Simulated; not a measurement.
# doublet CuF+ at 6 levels

Wanted: a comparison of 6 runs (U-wB97M-V/STO-3G, U-wB97X/STO-3G, UB2PLYP/STO-3G, UPBE0/STO-3G, USVWN5/STO-3G, UBCCD(T)/STO-3G) of doublet CuF+. 

Program for the calculation: unnamed code.

83 further runs of the same task are left out: 47 that didn't finish, 36 set aside as unsound or not needed.

**1. The molecule**

The species is CuF+ (2 atoms), meant as a doublet with charge +1. As SMILES of the parent species, `[F][Cu]`. The shape is that of a PBE0-D4/def2-TZVP optimisation. That shape belongs to the parent species and isn't relaxed for this state.

Bond lengths: F1–Cu2 1.765 Å.

**2. The energy at U-wB97M-V/STO-3G (run 1)**

File input.yaml:

```yaml
basis:
  gaussian:
    orbitals: STO-3G
crystal:
  periodic: [false, false, false]
  atoms:
    - {symbol: F, position_ang: [0.751010, -0.268940, 0.377080]}
    - {symbol: Cu, position_ang: [-0.751010, 0.268940, -0.377080]}
total_charge: 1
hamiltonian:
  xc: {name: wB97M-V}
magnetization:
  spin_polarized: true
  initial_magnetization: 1
accuracy: high
```

Launch:

```bash
$ dft run input.yaml --threads 1 --pin off --max-ram 3480MiB --events-out events.jsonl --progress --plain --runs-dir runs
```

What it wrote:

```text
Warning: RAYON_NUM_THREADS=1 ignored (pool sized by the plan → 1); use --threads N
Functional definition: wB97M-V
  name "wB97M-V"
  parameter omega = 0.3/bohr
  parameter cx = 0.15
  parameter cx01 = 1.007
  parameter cx10 = 0.259
  parameter css00 = 0.443
  parameter css04 = -1.437
  parameter css10 = -4.535
  parameter css20 = -3.390
  parameter css43 = 4.278
  parameter cos00 = 1.000
  parameter cos10 = 1.358
  parameter cos20 = 2.924
  parameter cos21 = -8.812
  parameter cos60 = -1.390
  parameter cos61 = 9.142
  parameter b = 6.0
  parameter c = 0.01
  gx(w, u) = 1 - cx + cx01*u + cx10*w
  gss(w, u) = css00 + css04*u^4 + css10*w + css20*w^2 + css43*w^4*u^3
  gos(w, u) = cos00 + cos10*w + (cos20 + cos21*u)*w^2 + (cos60 + cos61*u)*w^6
  exchange = spin_sum(e_x_unif_sr(omega)*gx(b97_w, b97_u_x)) + cx*exact_x_sr(omega) + exact_x_lr(omega)
  correlation = spin_sum(e_c_pw_mod_same_spin*gss(b97_w, b97_u_same))
      + integral(e_c_pw_mod_opposite_spin*gos(b97_w_opposite, b97_u_opposite)) + vv10(b, c)
300 factors; integrals over basis functions are off by at most 4.1e-8 eV
98 factors; integrals over basis functions are off by at most 1.3e-9 eV
mean field evaluation 1: about -46457.8657 eV, gradient 1.6e2 eV
mean field evaluation 2: about -46413.9044 eV, gradient 1.5e2 eV
mean field evaluation 4: about -46494.6798 eV, gradient 1.6e2 eV
mean field evaluation 8: about -46769.4659 eV, gradient 3.4e1 eV
mean field evaluation 16: about -46799.8220 eV, gradient 1.3e-1 eV
mean field evaluation 32: about -46799.8771 eV, gradient 8.0e-8 eV
mean field evaluation 64: about -46799.5605 eV, gradient 4.5e-1 eV
mean field evaluation 96: about -46799.8618 eV, gradient 2.0e-1 eV
mean field evaluation 128: about -46798.8868 eV, gradient 1.3e-4 eV
mean field evaluation 160: about -46799.7741 eV, gradient 9.9e-1 eV
mean field -46799.87713975 eV, -1719.8637627897 hartree, gradient 3.7e-8 eV, S^2 1.753926; 12 other end points of the search recorded, 0 dependent functions left out
reference -46799.87714212 eV, -1719.8637628768 hartree; 19, 18 occupied and 4, 5 virtual orbitals, 300 factors
Total energy: -46799.87714212 eV, -1719.8637628768 hartree
```

Wall time 92 s (1 thread of AMD EPYC 9R45 (Zen 5), shared host); peak memory 0.48 GiB.

**3. The energy at U-wB97X/STO-3G (run 2)**

File in.yaml:

```yaml
crystal:
  periodic: [false, false, false]
  atoms:
    - {symbol: F, position_ang: [0.751010, -0.268940, 0.377080]}
    - {symbol: Cu, position_ang: [-0.751010, 0.268940, -0.377080]}
basis:
  gaussian: {orbitals: STO-3G}
total_charge: 1
magnetization: {spin_polarized: true, initial_magnetization: 1}
hamiltonian: {xc: {name: wB97X}}
accuracy: high
```

Launch:

```bash
$ dft run in.yaml --threads 1 --pin off --max-ram 3480MiB --events-out events.jsonl --progress --plain --runs-dir runs
```

What it wrote:

```text
Warning: RAYON_NUM_THREADS=1 ignored (pool sized by the plan → 1); use --threads N
Functional definition: wB97X
  name "wB97X"
  parameter omega = 0.3/bohr
  parameter cx = 0.157706
  parameter cx1 = 0.726479
  parameter cx2 = 1.04760
  parameter cx3 = -5.70635
  parameter cx4 = 13.2794
  parameter css1 = -4.33879
  parameter css2 = 18.2308
  parameter css3 = -31.7430
  parameter css4 = 17.2901
  parameter cos1 = 2.37031
  parameter cos2 = -11.3995
  parameter cos3 = 6.58405
  parameter cos4 = -3.78132
  exchange = spin_sum(e_x_unif_sr(omega)*poly(b97_u_x, 1 - cx, cx1, cx2, cx3, cx4)) + cx*exact_x_sr(omega)
      + exact_x_lr(omega)
  correlation = spin_sum(e_c_pw_same_spin*poly(b97_u_same, 1, css1, css2, css3, css4))
      + integral(e_c_pw_opposite_spin*poly(b97_u_opposite, 1, cos1, cos2, cos3, cos4))
300 factors; integrals over basis functions are off by at most 4.1e-8 eV
98 factors; integrals over basis functions are off by at most 1.3e-9 eV
mean field evaluation 1: about -46467.0853 eV, gradient 1.6e2 eV
mean field evaluation 2: about -46413.2093 eV, gradient 1.5e2 eV
mean field evaluation 4: about -46513.8914 eV, gradient 1.4e2 eV
mean field evaluation 8: about -46796.8780 eV, gradient 4.0e0 eV
mean field evaluation 16: about -46798.1043 eV, gradient 9.7e-2 eV
mean field evaluation 32: about -46798.1052 eV, gradient 5.9e-6 eV
mean field evaluation 64: about -46798.1662 eV, gradient 1.8e-4 eV
mean field evaluation 96: about -46797.8099 eV, gradient 2.6e-3 eV
mean field evaluation 128: about -46795.7285 eV, gradient 8.7e0 eV
mean field evaluation 160: about -46797.1259 eV, gradient 3.5e-1 eV
mean field -46798.16621431 eV, -1719.8008874395 hartree, gradient 5.5e-8 eV, S^2 1.756040; 13 other end points of the search recorded, 0 dependent functions left out
reference -46798.16621290 eV, -1719.8008873877 hartree; 19, 18 occupied and 4, 5 virtual orbitals, 300 factors
Total energy: -46798.16621290 eV, -1719.8008873877 hartree
```

Wall time 41 s (1 thread of AMD EPYC 9R45 (Zen 5), shared host); peak memory 0.39 GiB.

Runs 3 to 5 aren't shown in full; the table further down has their settings and results.

**4. A single-point energy at UBCCD(T)/STO-3G (run 6)**

File molecule.yaml:

```yaml
crystal:
  periodic: [false, false, false]
  atoms:
    - {symbol: F, position_ang: [0.751010, -0.268940, 0.377080]}
    - {symbol: Cu, position_ang: [-0.751010, 0.268940, -0.377080]}
basis:
  gaussian: {orbitals: STO-3G}
total_charge: 1
magnetization: {spin_polarized: true, initial_magnetization: 1}
correlation: {method: bccd_t, frozen_orbitals: {Cu: 5, F: 1}}
accuracy: high
scf: {omitted_lower_state_checks: [cluster_reference, increment]}
```

Launch:

```bash
$ dft run molecule.yaml --threads 1 --pin off --max-ram 3480MiB --events-out events.jsonl --progress --plain --runs-dir runs
```

What it wrote:

```text
Warning: RAYON_NUM_THREADS=1 ignored (pool sized by the plan → 1); use --threads N
[... 27 lines left out ...]
6 core orbitals not correlated: weight in the atoms' cores, before any rotation towards them, 1.000 or more for the frozen orbitals, at most 0.000 for the correlated occupied ones
[... 106 lines left out ...]
Total energy: -46759.21892663 eV, -1718.3696010167 hartree
Checks for a lower state left out: cluster_reference, increment
```

Wall time 1.5 s (1 thread of AMD EPYC 9R45 (Zen 5), shared host).

**5. All runs side by side**

| run | level | frozen core orbitals | energy (Eh) | ⟨S²⟩ | wall time |
| --- | --- | --- | --- | --- | --- |
| 1 | U-wB97M-V/STO-3G | – | -1719.863763 | 1.754 | 92 s |
| 2 | U-wB97X/STO-3G | – | -1719.800887 | 1.756 | 41 s |
| 3 | UB2PLYP/STO-3G | 6 | -1719.388247 | 1.762 | 8.7 s |
| 4 | UPBE0/STO-3G | – | -1719.489230 | 1.755 | 9.6 s |
| 5 | USVWN5/STO-3G | – | -1716.118285 | 1.752 | 4.5 s |
| 6 | UBCCD(T)/STO-3G | 6 | -1718.369601 | 1.789 | 1.5 s |

**6. Summary of results**

```
                                          quantity           value
                               run 6: total energy  -1718.36960 Eh
run 6: correlation energy (6 core orbitals frozen)       -87.5 mEh
                             run 6: (T) correction      -21.44 mEh
          run 6: ⟨S²⟩ of the reference determinant           1.789
```

What this shows: Totals of different functionals can't be ranked against each other. In runs 1, 2, 3, 4, 5, 6 the basis is minimal, so the values are rough. Spin contamination of the reference: run 6 ⟨S²⟩ = 1.79, run 3 ⟨S²⟩ = 1.76, run 2 ⟨S²⟩ = 1.76, run 4 ⟨S²⟩ = 1.75, run 1 ⟨S²⟩ = 1.75, run 5 ⟨S²⟩ = 1.75. Where it is this large, the reference is a mixture of spin states, and values that rest on it are in doubt. All runs together took 2.6 min, the longest 92 s.
